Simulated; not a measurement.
# Lu: what a guessed cell relaxes into, part 2 of 2

Where does this trial cell of Lu go when cell and atoms are let free?

DFT PBE, scalar-relativistic, plane waves, PAW. The steps go on from the part before.

## Step 4: Relaxation on the finer mesh

This is Lu in the diamond structure; at room conditions it is hcp.

The end of the coarse run is made exact in the group found at a tolerance of 0.06 Å and reduced to its primitive cell.

input.yaml reads:

```yaml
crystal:
  lattice:
    - [0.0, 3.7033677889, 3.7033677889]
    - [3.7033677889, 0.0, 3.7033677889]
    - [3.7033677889, 3.7033677889, 0.0]
  atoms:
    - { symbol: Lu, position: [0.5, 0.5, 0.5] }
    - { symbol: Lu, position: [0.75, 0.75, 0.75] }
basis:
  ecutwfc: 420
kpoints:
  mp_grid: { grid: [14, 14, 14] }
hamiltonian:
  xc: pbe
scf:
  occupations: { method: gaussian, width: 0.1 }
output:
  forces: true
  stress: true
  eigenvalues: true
  write_density: true
  write_potential: true
  elf: true
  volumetric_format: npy
relax:
  adjacent_minimum: "off"
  f_tol: 0.01
  max_steps: 80
  cell: { stress_tol: 0.05 }
```

Run with:

```console
dft run input.yaml --threads 1 --pin off --max-ram 2560MiB --backend cpu --events-out ev --progress --plain --runs-dir out
```

Output, cut to the lines that bear on the results:

```text
Warning: RAYON_NUM_THREADS=1 ignored (pool sized by the plan → 1); use --threads N
band count auto-derived: 31 (N_el = 50.0; filled up to band 25; 30 by the electrons, moments and atoms)
[...]
Pseudopotentials: kind: paw
Pseudopotential: Lu, paw, valence charge 25, recommended cutoff 420 eV (normal), Lu.paw
Functional definition: PBE
[...]
Crystal: 2 atoms, lattice volume = 101.583 Å³
Basis set: ecut = 420 eV, 1989 PW (Γ), exchange–correlation on 72×72×72 points (8 copies of the dense FFT grid, shifted against one another)
Bands: 31, of which v1, the nominal top of the filled ones, is band 25 counted from 1 (24 counted from 0)
Symmetry: 48 space group operations
Space group: Fd-3m (ITA 227), of the structure as read, at distance tolerance 4.7e-5 Å
k-points: 104 of 2744
[...]
Entropy (-TS):   -0.024465 eV (-12.232 meV/atom)
Fermi energy:    6.646515 eV
[...]
--- Forces (eV/Å), atoms counted from 1 ---
  atom   1  Lu    -0.00000000    -0.00000000     0.00000000
  atom   2  Lu    -0.00000000     0.00000000    -0.00000000
[...]
--- Stress (GPa, compression-positive) ---
       -0.035925       0.000000       0.000000
        0.000000      -0.035925       0.000000
        0.000000       0.000000      -0.035925
  P = ⅓ Tr σ = -0.0359 GPa (-0.359 kbar)
--- Band table (eV; the first three rows and the last of 104) ---
[...]
--- Relaxed structure (2 steps of the walk, 2 accepted, 1 SCFs on fresh bases) ---
  F+E_penalty+E_count = -29460.85785443 eV   max|allowed force component| = 1.388e-17 eV/Å   (the final SCF, on the basis selected at the relaxed cell)
  cell:  # Å, volume = 101.2916 Å³
    - [-2.038148813158236e-34, 3.699824701687216, 3.699824701687216]
    - [3.699824701687216, -1.910764512335846e-34, 3.699824701687216]
    - [3.699824701687216, 3.699824701687216, 2.165533113980626e-34]
  atoms:
    - { symbol: Lu, position: [0.5, 0.5, 0.5] }
    - { symbol: Lu, position: [0.75, 0.75, 0.75] }
```

Wall time 2.1 min (1 thread of Intel Xeon at 2.50GHz (Skylake/Cascade Lake), shared host); peak memory 0.57 GiB.

Step by step:

| step | energy from step 1 (eV/cell) | largest force component (eV/Å) | pressure (GPa) | volume (Å³) |
| --- | --- | --- | --- | --- |
| 1 | 0.0000 | 0.0000 | -0.07 | 101.58 |
| 2 | -0.0001 | 0.0000 | -0.04 | 101.29 |
| 3 | -0.0001 | 0.0000 | -0.04 | 101.29 |

Step 1 is the start. Step 3 repeats the geometry before it on a plane-wave basis chosen anew for that cell, so its energy need not be comparable with the rows above.

Lengths and angles in the start's conventional setting:

|  | before | after | change |
| --- | --- | --- | --- |
| a (Å) | 7.407 | 7.400 | -0.1 % |
| b (Å) | 7.407 | 7.400 | -0.1 % |
| c (Å) | 7.407 | 7.400 | -0.1 % |
| volume (Å³/atom) | 50.79 | 50.65 | -0.3 % |
| shortest distance (Å) | 3.207 | 3.204 | -0.1 % |
| space group (0.01 Å) | Fd-3m | Fd-3m | same |

The run keeps the 48 symmetry operations of the start, so it could not have lowered the symmetry.

The maps below are laid out on this run's own conventional cell (a, b, c = 7.400, 7.400, 7.400 Å).

Density in a lattice plane of the grid's cell (edges 7.40 and 7.40 Å, at 0.000 of the third edge), which holds Lu.

Ten even steps from '0' (0.02 e/Å³) to '9' (43.56 e/Å³):
```
000000000002420000000000
000000000000000000000000
000000000000000000000000
000000000000000000000000
000000000000000000000000
000000000000000000000000
000000000000000000000000
000000000000000000000000
420000000000000000000002
961000000000000000000016
420000000000000000000002
000000000000000000000000
000000000000000000000000
000000000000000000000000
000000000000000000000000
000000000000000000000000
000000000000000000000000
000000000000000000000000
000000000002420000000000
000000000016961000000000
```
Columns run along the first of these edges and rows up along the second, over one cell in 24 and 20 even steps from the bottom left corner. Atoms in the plane (fractional): Lu at (0.00, 0.50), Lu at (0.50, 0.00).

ELF in the same plane.

Values, 12 rows by 12 columns:
```
0.19 0.21 0.28 0.36 0.14 0.54 0.82 0.54 0.14 0.36 0.28 0.21
0.27 0.28 0.30 0.37 0.35 0.14 0.13 0.14 0.35 0.37 0.30 0.28
0.28 0.36 0.37 0.30 0.37 0.36 0.29 0.36 0.37 0.30 0.37 0.36
0.13 0.14 0.35 0.37 0.30 0.28 0.27 0.28 0.30 0.37 0.35 0.14
0.82 0.54 0.14 0.36 0.28 0.21 0.19 0.21 0.28 0.36 0.14 0.54
0.80 0.82 0.13 0.28 0.27 0.19 0.17 0.19 0.27 0.29 0.13 0.82
0.82 0.54 0.14 0.36 0.28 0.21 0.19 0.21 0.28 0.36 0.14 0.54
0.13 0.14 0.35 0.37 0.30 0.28 0.27 0.28 0.30 0.37 0.35 0.14
0.29 0.36 0.37 0.30 0.37 0.36 0.28 0.36 0.37 0.30 0.37 0.36
0.27 0.28 0.30 0.37 0.35 0.14 0.13 0.14 0.35 0.37 0.30 0.28
0.19 0.21 0.28 0.36 0.14 0.54 0.82 0.54 0.14 0.36 0.28 0.21
0.17 0.19 0.27 0.29 0.13 0.82 0.80 0.82 0.13 0.28 0.27 0.19
```
Columns run along the first of these edges and rows up along the second, over one cell in 12 and 12 even steps from the bottom left corner. Atoms in the plane (fractional): Lu at (0.00, 0.50), Lu at (0.50, 0.00).

Both are smooth fields of the valence electrons: close to the nuclei they are not physical.

## Step 5: Outcome

This closing draws on all 2 parts. Changes of volume or cell count from the first structure of part 1.

| quantity | value |
| --- | --- |
| symmetry at the end (tolerance 0.05 Å) | space group Fd-3m (No. 227) |
| conventional cell | a = 7.400 Å, b = 7.400 Å, c = 7.400 Å, α = 90.00°, β = 90.00°, γ = 90.00° |
| volume | 50.65 Å³/atom |
| energy over the standard state | +2.00 eV/atom |
| gap on the mesh | none (metal) |

The space group Fd-3m (No. 227) is kept, and the volume per atom grows by 15.9 % from the first guess. It lies above the element's standard state, so it is metastable at best. No finished test with a distortion of lower symmetry is shown, so the end may be a saddle point. The runs treat Lu without spin-orbit coupling.
